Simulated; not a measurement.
**Te3S2: one candidate structure**

Where does Te3S2 go from the start given, anti-tetradymite type (R-3m, No. 166)?

Method: DFT PBE, scalar-relativistic, plane waves, PAW.

**1. The system as given**

The structure is trigonal, space group R-3m (No. 166). Conventional cell: a = 4.143 Å, b = 4.143 Å, c = 28.810 Å, α = 90.00°, β = 90.00°, γ = 120.00°. Around Te (site symmetry -3m) lie 6 S at 3.07 Å. Around Te (site symmetry 3m) lie 3 S at 2.90 Å. S (site symmetry 3m) has 6 Te at 2.90 to 3.07 Å as nearest neighbours.

Structure file:

```cif
data_structure
_symmetry_space_group_name_H-M 'R-3m:H'
_symmetry_Int_Tables_number 166
_cell_length_a 4.1434
_cell_length_b 4.1434
_cell_length_c 28.8099
_cell_angle_alpha 90.000
_cell_angle_beta 90.000
_cell_angle_gamma 120.000
_cell_volume 428.33
loop_
_atom_site_label
_atom_site_type_symbol
_atom_site_symmetry_multiplicity
_atom_site_Wyckoff_symbol
_atom_site_fract_x
_atom_site_fract_y
_atom_site_fract_z
_atom_site_occupancy
Te1 Te 3 a 0.00000 0.00000 0.00000 1
Te2 Te 6 c 0.00000 0.00000 0.20950 1
S1 S 6 c 0.33333 0.66667 0.06667 1
```

**2. A first look at the start**

Input file input.yaml:

```yaml
crystal:
  lattice:
    - [2.0716826676, 1.1960865458, 9.603300037]
    - [-2.0716826676, 1.1960865458, 9.603300037]
    - [0.0, -2.3921730916, 9.603300037]
  atoms:
    - { symbol: Te, position: [0.0, 0.0, 0.0] }
    - { symbol: Te, position: [0.2095, 0.2095, 0.2095] }
    - { symbol: Te, position: [0.7905, 0.7905, 0.7905] }
    - { symbol: S, position: [0.4, 0.4, 0.4] }
    - { symbol: S, position: [0.6, 0.6, 0.6] }
basis:
  ecutwfc: 420
kpoints:
  mp_grid: { grid: [6, 6, 6] }
hamiltonian:
  xc: pbe
scf:
  occupations: { method: gaussian, width: 0.1 }
  lower_state_search: "off"
output:
  forces: true
  stress: true
  eigenvalues: true
```

Started as:

```sh
$ dft run input.yaml --threads 1 --pin off --max-ram 2560MiB --backend cpu --events-out ev --progress --plain --runs-dir out
```

What it wrote, shortened:

```text
[...]
SCF converged after 7 iterations
Free energy (F): -22742.291929 eV
[...]
E sigma→0 (E₀):  -22742.279942 eV
Entropy (-TS):   -0.023975 eV (-4.795 meV/atom)
Fermi energy:    7.915010 eV
[...]
--- Forces (eV/Å), atoms counted from 1 ---
  atom   1  Te    -0.00000000    -0.00000000     0.00000000
  atom   2  Te     0.00000000     0.00000000    -1.10685322
  atom   3  Te     0.00000000    -0.00000000     1.10685322
  atom   4  S      0.00000000     0.00000000    -0.64084822
  atom   5  S      0.00000000    -0.00000000     0.64084822
[...]
--- Stress (GPa, compression-positive) ---
       -3.466462       0.000000      -0.000000
        0.000000      -3.466462       0.000000
       -0.000000       0.000000      -6.314414
  P = ⅓ Tr σ = -4.4158 GPa (-44.158 kbar)
--- Band table (eV; the first three rows and the last of 32) ---
[...]
```

Run time: 9.5 s. Hardware: 1 thread of Arm Neoverse V1, shared host; peak memory 0.42 GiB.

Read-out: pressure -4.4 GPa, largest force 1.11 eV/Å, gap on this mesh none (metal). With stress or forces this large, a rough relaxation on a coarse mesh goes ahead of the careful one.

**3. Rough relaxation on the coarse mesh**

Changes to input.yaml since step 2:

```diff
@@ -24 +24,6 @@
   eigenvalues: true
+relax:
+  adjacent_minimum: "off"
+  f_tol: 0.04
+  max_steps: 70
+  cell: { stress_tol: 0.4 }
```

Started as:

```sh
$ dft run input.yaml --threads 1 --pin off --max-ram 2560MiB --backend cpu --events-out ev --progress --plain --runs-dir out
```

What it wrote:

```text
Warning: RAYON_NUM_THREADS=1 ignored (pool sized by the plan → 1); use --threads N
basis.fft_grid_basis auto: the FFT boxes are laid along the combinations [[1, 0, -1], [0, 1, -1], [0, 0, 1]] of the cell's own vectors, 4.143, 4.143 and 9.897 Å long. The dense box has 30×30×72 points. Along the cell's own vectors, as sized, it would have 72×72×72, 5.76 times as many. Of the 12 symmetry operations that the crystal satisfies within crystal.symmetry.tolerance (time reversal apart; of a slab, those that keep its plane) the dense box along the cell's own vectors carries 12, and the one as laid loses 8 of those. basis.fft_grid_basis: typed keeps the cell's own vectors: state it where this run's energies or levels are differenced outside the engine with another run's, or held beside a run that keeps those vectors.
Engine: dft, aarch64-unknown-linux-gnu
Pseudopotentials: kind: paw
Pseudopotential: Te, paw, valence charge 16, recommended cutoff 420 eV (normal), Te.paw
Pseudopotential: S, paw, valence charge 6, recommended cutoff 420 eV (normal), S.paw
Functional definition: PBE
  parameter kappa = 0.804
  parameter beta = 0.06672455060314922
  exchange = pbe_x(kappa = kappa, mu = beta*pi^2/3)
  correlation = pbe_c(beta = beta)
Crystal: 5 atoms, lattice volume = 142.777 Å³
Basis set: ecut = 420 eV, 2769 PW (Γ), FFT grids on a1−a3, a2−a3, a3, exchange–correlation on 60×60×144 points (8 copies of the dense FFT grid, shifted against one another)
Bands: 36, of which v1, the nominal top of the filled ones, is band 30 counted from 1 (29 counted from 0)
Symmetry: 12 space group operations
Space group: R-3m (ITA 166), of the structure as read, at distance tolerance 5.2e-5 Å
k-points: 32 of 216
Non-local potential: Te, projectors of the file, l = 0: 2, l = 1: 2, l = 2: 2, l = 3: 2
Non-local potential: S, projectors of the file, l = 0: 2, l = 1: 2, l = 2: 2
PAW form: soft (Blöchl's): semilocal exchange-correlation on the pseudo side does not see the compensation charge
PAW one-centre angular grid: Te, 590 points (default); XC on 64 Gauss nodes
PAW one-centre angular grid: S, 110 points (default); XC on 64 Gauss nodes
Initial density: superposition of atomic densities (neutral atoms: chi_scale 0, normalization atom), corrected by the library's trained network
Initial wavefunctions: pseudopotential atomic-orbital guess
Functional: x = pbe(κ = 0.804, μ = 0.2195149727645171), c = pbe(β = 0.06672455060314922)
SCF iter   1: F=—  HF=-22742.295919 eV  |F-HF|=—  |Δ(HF+E_count)|=         —  Δρ=1.36e-3  dr2=1.47e-2  ethr=1.77e-3  ⟨swp⟩=8.0  Hψ=4846  notcnv=0
preconditioner: auto → Kerker (q_TF=auto, 2.361 Å⁻¹)  [metal: Δε(μ)=0.035 eV  Ē_g=7.619 eV  σ=0.100 eV  W_gap=0.19  n_scr=36 (ndim 8)  ℏωp=17.0 eV  f_vac=0.003  D(μ)=4.79/eV (n_scr^D=36)]
SCF iter   2: F=—  HF=-22742.292093 eV  |F-HF|=—  |Δ(HF+E_count)|=   3.83e-3  Δρ=8.28e-4  dr2=6.37e-3  ethr=2.45e-5  ⟨swp⟩=2.3  Hψ=2035  notcnv=0
SCF iter   3: F=—  HF=-22742.292088 eV  |F-HF|=—  |Δ(HF+E_count)|=   5.17e-6  Δρ=3.00e-4  dr2=4.64e-4  ethr=1.06e-5  ⟨swp⟩=1.7  Hψ=1350  notcnv=0
SCF iter   4: F=—  HF=-22742.291988 eV  |F-HF|=—  |Δ(HF+E_count)|=   1.00e-4  Δρ=1.49e-4  dr2=5.13e-5  ethr=7.74e-7  ⟨swp⟩=2.2  Hψ=2081  notcnv=0
SCF iter   5: F=—  HF=-22742.291929 eV  |F-HF|=—  |Δ(HF+E_count)|=   5.90e-5  Δρ=4.77e-5  dr2=6.68e-6  ethr=8.55e-8  ⟨swp⟩=2.0  Hψ=2095  notcnv=0
SCF iter   6: F=—  HF=-22742.291929 eV  |F-HF|=—  |Δ(HF+E_count)|=   3.51e-7  Δρ=1.39e-5  dr2=5.65e-7  ethr=1.11e-8  ⟨swp⟩=3.0  Hψ=2147  notcnv=0
SCF iter   7: F=-22742.291929 eV  HF=-22742.291929 eV  |F-HF|=5.76e-9  |Δ(HF+E_count)|=   1.98e-7  Δρ=3.82e-6  dr2=5.36e-8  ethr=1.67e-10  ⟨swp⟩=8.6  Hψ=5134  notcnv=0
SCF 1 converged in 7 iterations: F = -22742.291929 eV  dr2 = 5.36e-8
relax step   1: F+E_penalty+E_count = -22742.29192910 eV  Δ(F+E_penalty+E_count) = +0.000e0 eV  max|allowed force component| = 1.107e0 eV/Å  Δτ_max = 0.0000 Å  P = -4.416 GPa  Ω = 142.777 Å³  (7 SCF iters, dr2 threshold 1.00e-7 eV, accepted)
Crystal: 5 atoms, lattice volume = 129.233 Å³
Basis set: ecut = 420 eV, 2521 PW (Γ), FFT grids on a1−a3, a2−a3, a3, exchange–correlation on 60×60×144 points (8 copies of the dense FFT grid, shifted against one another)
Initial density: handed on by an earlier stage of this run
Initial wavefunctions: those handed on with the density
iter 1 solved again at ethr=5.45e-4 eV; its pass at ethr=3.10e-3 eV (dr2=3.27e-1 eV) is discarded
SCF iter   1: F=—  HF=-22742.953070 eV  |F-HF|=—  |Δ(HF+E_count)|=         —  Δρ=8.65e-3  dr2=3.30e-1  ethr=5.45e-4  ⟨swp⟩=1.1  Hψ=6415  notcnv=0
preconditioner: auto → Kerker (q_TF=auto, 2.401 Å⁻¹)  [metal: Δε(μ)=0.086 eV  Ē_g=8.116 eV  σ=0.100 eV  W_gap=0.41  n_scr=30 (ndim 8)  ℏωp=17.9 eV  f_vac=0.000  D(μ)=2.81/eV (n_scr^D=16)]
SCF iter   2: F=—  HF=-22742.913492 eV  |F-HF|=—  |Δ(HF+E_count)|=   3.96e-2  Δρ=3.87e-3  dr2=7.20e-2  ethr=5.45e-4  ⟨swp⟩=1.0  Hψ=1152  notcnv=0
SCF iter   3: F=—  HF=-22742.906508 eV  |F-HF|=—  |Δ(HF+E_count)|=   6.98e-3  Δρ=1.18e-3  dr2=4.78e-3  ethr=1.20e-4  ⟨swp⟩=1.2  Hψ=1160  notcnv=0
SCF iter   4: F=—  HF=-22742.906821 eV  |F-HF|=—  |Δ(HF+E_count)|=   3.13e-4  Δρ=4.09e-4  dr2=3.12e-4  ethr=7.96e-6  ⟨swp⟩=2.0  Hψ=1365  notcnv=0
SCF iter   5: F=—  HF=-22742.906909 eV  |F-HF|=—  |Δ(HF+E_count)|=   8.80e-5  Δρ=1.08e-4  dr2=3.39e-5  ethr=5.21e-7  ⟨swp⟩=2.0  Hψ=1551  notcnv=0
SCF iter   6: F=—  HF=-22742.906921 eV  |F-HF|=—  |Δ(HF+E_count)|=   1.18e-5  Δρ=3.57e-5  dr2=3.64e-6  ethr=5.65e-8  ⟨swp⟩=2.0  Hψ=1620  notcnv=0
SCF iter   7: F=-22742.906923 eV  HF=-22742.906923 eV  |F-HF|=4.20e-8  |Δ(HF+E_count)|=   1.79e-6  Δρ=1.23e-5  dr2=4.37e-7  ethr=8.33e-10  ⟨swp⟩=7.3  Hψ=5162  notcnv=0
SCF 2 converged in 7 iterations: F = -22742.906923 eV  dr2 = 4.37e-7
relax step   2: F+E_penalty+E_count = -22742.90692271 eV  Δ(F+E_penalty+E_count) = -6.150e-1 eV  max|allowed force component| = 3.652e-1 eV/Å  Δτ_max = 0.1949 Å  P = +0.195 GPa  Ω = 129.233 Å³  energy of the carried Pulay correction = +1.636e-3 eV  (7 SCF iters, dr2 threshold 5.00e-7 eV, accepted)
Crystal: 5 atoms, lattice volume = 129.412 Å³
Basis set: ecut = 420 eV, 2519 PW (Γ), FFT grids on a1−a3, a2−a3, a3, exchange–correlation on 60×60×144 points (8 copies of the dense FFT grid, shifted against one another)
iter 1 solved again at ethr=2.73e-4 eV; its pass at ethr=3.10e-3 eV (dr2=1.64e-1 eV) is discarded
SCF iter   1: F=—  HF=-22743.000809 eV  |F-HF|=—  |Δ(HF+E_count)|=         —  Δρ=4.51e-3  dr2=1.63e-1  ethr=2.73e-4  ⟨swp⟩=1.0  Hψ=5756  notcnv=0
preconditioner: auto → Kerker (q_TF=auto, 2.400 Å⁻¹)  [metal: Δε(μ)=0.046 eV  Ē_g=8.142 eV  σ=0.100 eV  W_gap=0.25  n_scr=30 (ndim 8)  ℏωp=17.9 eV  f_vac=0.001  D(μ)=2.98/eV (n_scr^D=22)]
SCF iter   2: F=—  HF=-22742.987567 eV  |F-HF|=—  |Δ(HF+E_count)|=   1.32e-2  Δρ=2.32e-3  dr2=5.13e-2  ethr=2.72e-4  ⟨swp⟩=1.0  Hψ=1152  notcnv=0
SCF iter   3: F=—  HF=-22742.982141 eV  |F-HF|=—  |Δ(HF+E_count)|=   5.43e-3  Δρ=6.40e-4  dr2=2.14e-3  ethr=8.54e-5  ⟨swp⟩=1.1  Hψ=1154  notcnv=0
SCF iter   4: F=—  HF=-22742.982120 eV  |F-HF|=—  |Δ(HF+E_count)|=   2.08e-5  Δρ=3.13e-4  dr2=3.40e-4  ethr=3.57e-6  ⟨swp⟩=1.9  Hψ=1307  notcnv=0
SCF iter   5: F=—  HF=-22742.982088 eV  |F-HF|=—  |Δ(HF+E_count)|=   3.19e-5  Δρ=8.35e-5  dr2=2.90e-5  ethr=5.67e-7  ⟨swp⟩=2.0  Hψ=1557  notcnv=0
SCF iter   6: F=—  HF=-22742.982094 eV  |F-HF|=—  |Δ(HF+E_count)|=   5.31e-6  Δρ=2.39e-5  dr2=1.19e-6  ethr=4.83e-8  ⟨swp⟩=2.0  Hψ=1581  notcnv=0
SCF iter   7: F=-22742.982095 eV  HF=-22742.982094 eV  |F-HF|=7.45e-8  |Δ(HF+E_count)|=   8.40e-7  Δρ=8.94e-6  dr2=1.51e-7  ethr=8.33e-10  ⟨swp⟩=7.4  Hψ=5157  notcnv=0
SCF 3 converged in 7 iterations: F = -22742.982095 eV  dr2 = 1.51e-7
relax step   3: F+E_penalty+E_count = -22742.98209451 eV  Δ(F+E_penalty+E_count) = -7.517e-2 eV  max|allowed force component| = 5.629e-2 eV/Å  Δτ_max = 0.1253 Å  P = +0.503 GPa  Ω = 129.412 Å³  energy of the carried Pulay correction = +1.613e-3 eV  (7 SCF iters, dr2 threshold 5.00e-7 eV, accepted)
[... 11 lines left out ...]
relax step   4: F+E_penalty+E_count = -22743.01945418 eV  Δ(F+E_penalty+E_count) = -3.736e-2 eV  max|allowed force component| = 4.618e-2 eV/Å  Δτ_max = 0.0217 Å  P = -0.112 GPa  Ω = 131.232 Å³  energy of the carried Pulay correction = +1.384e-3 eV  (6 SCF iters, dr2 threshold 5.00e-7 eV, accepted)
[... 12 lines left out ...]
relax step   5: F+E_penalty+E_count = -22743.07702889 eV  Δ(F+E_penalty+E_count) = -5.757e-2 eV  max|allowed force component| = 2.786e-2 eV/Å  Δτ_max = 0.0539 Å  P = -0.297 GPa  Ω = 131.028 Å³  energy of the carried Pulay correction = +1.410e-3 eV  (7 SCF iters, dr2 threshold 5.00e-7 eV, accepted)
[... 11 lines left out ...]
relax step   6: F+E_penalty+E_count = -22743.04602327 eV  Δ(F+E_penalty+E_count) = +3.101e-2 eV  max|allowed force component| = 2.207e-1 eV/Å  Δτ_max = 0.0638 Å  P = +1.762 GPa  Ω = 125.540 Å³  energy of the carried Pulay correction = +2.111e-3 eV  (6 SCF iters, dr2 threshold 5.00e-7 eV, rejected (line search))
[... 13 lines left out ...]
relax step   7: F+E_penalty+E_count = -22743.08172323 eV  Δ(F+E_penalty+E_count) = -4.694e-3 eV  max|allowed force component| = 1.026e-1 eV/Å  Δτ_max = 0.0136 Å  P = +0.009 GPa  Ω = 129.828 Å³  energy of the carried Pulay correction = +1.560e-3 eV  (8 SCF iters, accepted)
[... 12 lines left out ...]
relax step   8: F+E_penalty+E_count = -22743.00487435 eV  Δ(F+E_penalty+E_count) = +7.685e-2 eV  max|allowed force component| = 2.118e-1 eV/Å  Δτ_max = 0.0594 Å  P = +3.496 GPa  Ω = 123.147 Å³  energy of the carried Pulay correction = +2.425e-3 eV  (7 SCF iters, dr2 threshold 5.00e-7 eV, rejected (line search))
[... 14 lines left out ...]
relax step   9: F+E_penalty+E_count = -22743.08328759 eV  Δ(F+E_penalty+E_count) = -1.564e-3 eV  max|allowed force component| = 2.316e-3 eV/Å  Δτ_max = 0.0138 Å  P = +0.006 GPa  Ω = 129.811 Å³  energy of the carried Pulay correction = +1.563e-3 eV  (9 SCF iters, accepted)
Basis set: ecut = 420 eV, 2547 PW (Γ), FFT grids on a1−a3, a2−a3, a3, exchange–correlation on 60×60×120 points (8 copies of the dense FFT grid, shifted against one another)
Initial wavefunctions: pseudopotential atomic-orbital guess (no wavefunctions were taken with the density)
iter 1 solved again at ethr=8.72e-8 eV; its pass at ethr=3.10e-3 eV (dr2=5.23e-5 eV) is discarded
SCF iter   1: F=—  HF=-22743.081774 eV  |F-HF|=—  |Δ(HF+E_count)|=         —  Δρ=2.68e-4  dr2=2.78e-6  ethr=8.72e-8  ⟨swp⟩=4.2  Hψ=8430  notcnv=0
preconditioner: auto → Kerker (q_TF=auto, 2.399 Å⁻¹)  [metal: Δε(μ)=0.126 eV  Ē_g=8.121 eV  σ=0.100 eV  W_gap=0.48  n_scr=30 (ndim 8)  ℏωp=17.9 eV  f_vac=0.002  D(μ)=1.74/eV (n_scr^D=2)]
SCF iter   2: F=—  HF=-22743.082531 eV  |F-HF|=—  |Δ(HF+E_count)|=   7.57e-4  Δρ=1.36e-4  dr2=7.36e-7  ethr=4.63e-9  ⟨swp⟩=2.1  Hψ=1523  notcnv=0
SCF iter   3: F=—  HF=-22743.082794 eV  |F-HF|=—  |Δ(HF+E_count)|=   2.63e-4  Δρ=2.35e-6  dr2=2.42e-9  ethr=5.33e-12  ⟨swp⟩=6.1  Hψ=6117  notcnv=0
iter 4 did not close the SCF: its close was put off for the readings that it lacked (scf_convergence_deferred on its scf_iter line)
SCF iter   4: F=-22743.082794 eV  HF=-22743.082794 eV  |F-HF|=1.16e-9  |Δ(HF+E_count)|=   9.09e-9  Δρ=5.80e-7  dr2=3.21e-10  ethr=4.04e-12  ⟨swp⟩=2.0  Hψ=1448  notcnv=0
iter 5 did not close the SCF: its close was put off for the readings that it lacked (scf_convergence_deferred on its scf_iter line)
SCF iter   5: F=-22743.082794 eV  HF=-22743.082794 eV  |F-HF|=7.28e-12  |Δ(HF+E_count)|=   1.22e-9  Δρ=9.53e-8  dr2=2.40e-11  ethr=1.00e-12  ⟨swp⟩=1.4  Hψ=1352  notcnv=0
SCF iter   6: F=-22743.082794 eV  HF=-22743.082794 eV  |F-HF|=0.00e0  |Δ(HF+E_count)|=  1.46e-11  Δρ=3.34e-8  dr2=4.23e-12  ethr=1.00e-12  ⟨swp⟩=2.0  Hψ=2887  notcnv=0
SCF 10 converged in 6 iterations: F = -22743.082794 eV  dr2 = 4.23e-12
relax step  10: F+E_penalty+E_count = -22743.08279410 eV  Δ(F+E_penalty+E_count) = +4.935e-4 eV  max|allowed force component| = 2.330e-3 eV/Å  Δτ_max = 0.0000 Å  P = +0.001 GPa  Ω = 129.811 Å³  stress off target by 3.34e-3 GPa  SCF on the basis re-selected at this cell (its energy is not comparable with the rows above)  (6 SCF iters)
basis re-selected at this cell: Δ(F+E_penalty+E_count) = +4.935e-4 eV, ΔP = -0.004 GPa vs the last step (what re-selecting the basis moved, of the pressure what is left beyond the Pulay correction that the steps carried, after the strain that the cell walked since its last selection, with what the two solves' SCF thresholds leave and, on support functions, any second-order correction that the steps lacked; it is no measure of the basis error at this ecutwfc). The dense FFT grid was sized anew with the basis: this SCF ran on 30×30×60 points, the steps before it on 30×30×72, so part of this shift can come from that change (see relax.cell in the input reference). This SCF's stress stands 3.34e-3 GPa from its target on what of the cell is left free (relax.cell.stress_tol is 4.00e-1 GPa) and its largest allowed force component is 2.33e-3 eV/Å (relax.f_tol is 4.00e-2 eV/Å): within both
SCF converged after 6 iterations
Free energy (F): -22743.082794 eV
Harris-Foulkes:  -22743.082794 eV  (|F-HF|=0.00e0)
Internal energy: -22743.074094 eV  (E = F + TS)
E sigma→0 (E₀):  -22743.078444 eV
Entropy (-TS):   -0.008700 eV (-1.740 meV/atom)
Fermi energy:    9.497474 eV
--- Per-component energies (eV) ---
  E_band       = -750.639318
  E_kinetic    = 748.532363
  E_local      = -3839.470917  (includes V_loc(G=0)·N_el)
  E_nonlocal   = -873.903154
  E_hartree    = 2422.174751
  E_xc         = -564.805373
  E_vxc        = -484.106868  (∫ρ·V_xc dr)
  E_paw        = -15185.096365  (= ΣΔE_a)
  E_vpaw       = -1146.039770  (= ΣTr[D̂ρ^β])
  E_aug_tail   = -0.000513  (compensation charges beyond the density's cutoff)
  E_ewald      = -5450.504886
  E_smearing   = -0.008700  (= −TS)
  E_closure    = 0.000000  (closes the sum)
  Σ components = -22743.082794   (vs F -22743.082794, Δ=0.00e0)
--- Forces (eV/Å), atoms counted from 1 ---
  atom   1  Te     0.00000000     0.00000000    -0.00000000
  atom   2  Te    -0.00000000    -0.00000000    -0.00232499
  atom   3  Te     0.00000000     0.00000000     0.00232499
  atom   4  S     -0.00000000    -0.00000000    -0.00233021
  atom   5  S      0.00000000     0.00000000     0.00233021
  max |Σ_I F_I| component: 8.67e-19 eV/Å
--- Stress (GPa, compression-positive) ---
        0.003340       0.000000       0.000000
        0.000000       0.003340      -0.000000
        0.000000      -0.000000      -0.003191
  P = ⅓ Tr σ = 0.0012 GPa (0.012 kbar)
--- Band table (eV; the first three rows and the last of 32) ---
  k-point 0: bands = ["-28.4882", "-28.4882", "-28.4125", "-28.4125", "-28.3929", "-28.2438", "-28.2438", "-28.2234", "-28.2234", "-28.2230", "-28.1966", "-28.1963", "-28.1963", "-28.1654", "-28.1654", "-5.4542", "-3.7837", "-3.5263", "0.0608", "0.1565", "5.6743", "5.6743", "6.0352", "6.0352", "6.4366", "7.2180", "7.2749", "7.2749", "7.4565", "7.9548", "8.1779", "8.1779", "10.3835", "10.9681", "10.9681", "14.2904"]
  k-point 1: bands = ["-28.4882", "-28.4879", "-28.4127", "-28.4126", "-28.3927", "-28.2434", "-28.2392", "-28.2237", "-28.2214", "-28.2212", "-28.1981", "-28.1979", "-28.1961", "-28.1703", "-28.1656", "-5.2210", "-3.7340", "-3.2721", "-0.4775", "-0.0756", "4.9930", "5.0636", "5.3077", "5.9346", "6.1960", "6.4381", "6.8105", "7.2529", "8.0320", "9.1520", "9.5009", "9.8952", "10.1976", "10.5243", "10.5597", "13.1923"]
  k-point 2: bands = ["-28.4882", "-28.4872", "-28.4130", "-28.4126", "-28.3924", "-28.2426", "-28.2272", "-28.2244", "-28.2161", "-28.2159", "-28.2026", "-28.2025", "-28.1956", "-28.1829", "-28.1660", "-4.5548", "-3.5695", "-2.7308", "-1.5937", "-0.7192", "3.4571", "4.5617", "5.3227", "5.3650", "5.4351", "5.7885", "7.4671", "7.6633", "8.0580", "9.3408", "9.7076", "10.2898", "10.8466", "11.2308", "12.3505", "12.8436"]
  k-point 31: bands = ["-28.4882", "-28.4882", "-28.4125", "-28.4125", "-28.3929", "-28.2438", "-28.2438", "-28.2234", "-28.2234", "-28.2230", "-28.1966", "-28.1963", "-28.1963", "-28.1654", "-28.1654", "-5.2429", "-4.6320", "-2.4812", "-0.9419", "0.7603", "5.6795", "5.6795", "6.2110", "6.2110", "6.4224", "6.6849", "6.6849", "6.8640", "7.3004", "9.2566", "9.3489", "9.5428", "9.5428", "9.7208", "9.7208", "14.0008"]
--- Relaxed structure (9 steps of the walk, 7 accepted, 1 SCFs on fresh bases) ---
  F+E_penalty+E_count = -22743.08279410 eV   max|allowed force component| = 2.330e-3 eV/Å   (the final SCF, on the basis selected at the relaxed cell)
  cell:  # Å, volume = 129.8107 Å³
    - [2.172149215328947, 1.2540909341902025, 7.942194817848411]
    - [-2.172149215328947, 1.2540909341902025, 7.942194817848411]
    - [6.248698055791057e-33, -2.508181868380405, 7.942194817848411]
  atoms:
    - { symbol: Te, position: [1.926808181124628e-19, 1.926808181124626e-19, 1.9268081811246273e-19] }
    - { symbol: Te, position: [0.20295831136191056, 0.20295831136191056, 0.20295831136191056] }
    - { symbol: Te, position: [0.7970416886380893, 0.7970416886380893, 0.7970416886380893] }
    - { symbol: S, position: [0.3911995691414918, 0.3911995691414918, 0.3911995691414918] }
    - { symbol: S, position: [0.6088004308585083, 0.6088004308585083, 0.6088004308585083] }
```

It took 1.8 min on 1 thread of Arm Neoverse V1, shared host; peak memory 0.45 GiB.

Step by step:

| step | E - E(step 1) (eV/cell) | largest force component (eV/Å) | pressure (GPa) | volume (Å³) |
| --- | --- | --- | --- | --- |
| 1 | 0.0000 | 1.1069 | -4.42 | 142.78 |
| 2 | -0.6150 | 0.3652 | 0.19 | 129.23 |
| 3 | -0.6902 | 0.0563 | 0.50 | 129.41 |
| 4 | -0.7275 | 0.0462 | -0.11 | 131.23 |
| 5 | -0.7851 | 0.0279 | -0.30 | 131.03 |
| 6 | -0.7541 | 0.2207 | 1.76 | 125.54 |
| 7 | -0.7898 | 0.1026 | 0.01 | 129.83 |
| 8 | -0.7129 | 0.2118 | 3.50 | 123.15 |
| 9 | -0.7914 | 0.0023 | 0.01 | 129.81 |
| 10 | -0.7909 | 0.0023 | 0.00 | 129.81 |

Step 1 is the start. Step 10 repeats the geometry before it on a plane-wave basis chosen anew for that cell, so its energy need not be comparable with the rows above. Steps 6, 8 were tried and not accepted.

Lengths and angles in the start's conventional setting:

|  | before | after | change |
| --- | --- | --- | --- |
| a (Å) | 4.143 | 4.344 | +4.8 % |
| b (Å) | 4.143 | 4.344 | +4.8 % |
| c (Å) | 28.810 | 23.827 | -17.3 % |
| volume (Å³/atom) | 28.56 | 25.96 | -9.1 % |
| shortest distance (Å) | 2.904 | 2.862 | -1.5 % |
| space group (0.01 Å) | R-3m | R-3m | same |

Forces and stress were held to the start's 12 operations: a distortion of lower symmetry was not tested.

[end of part 1 of 2]
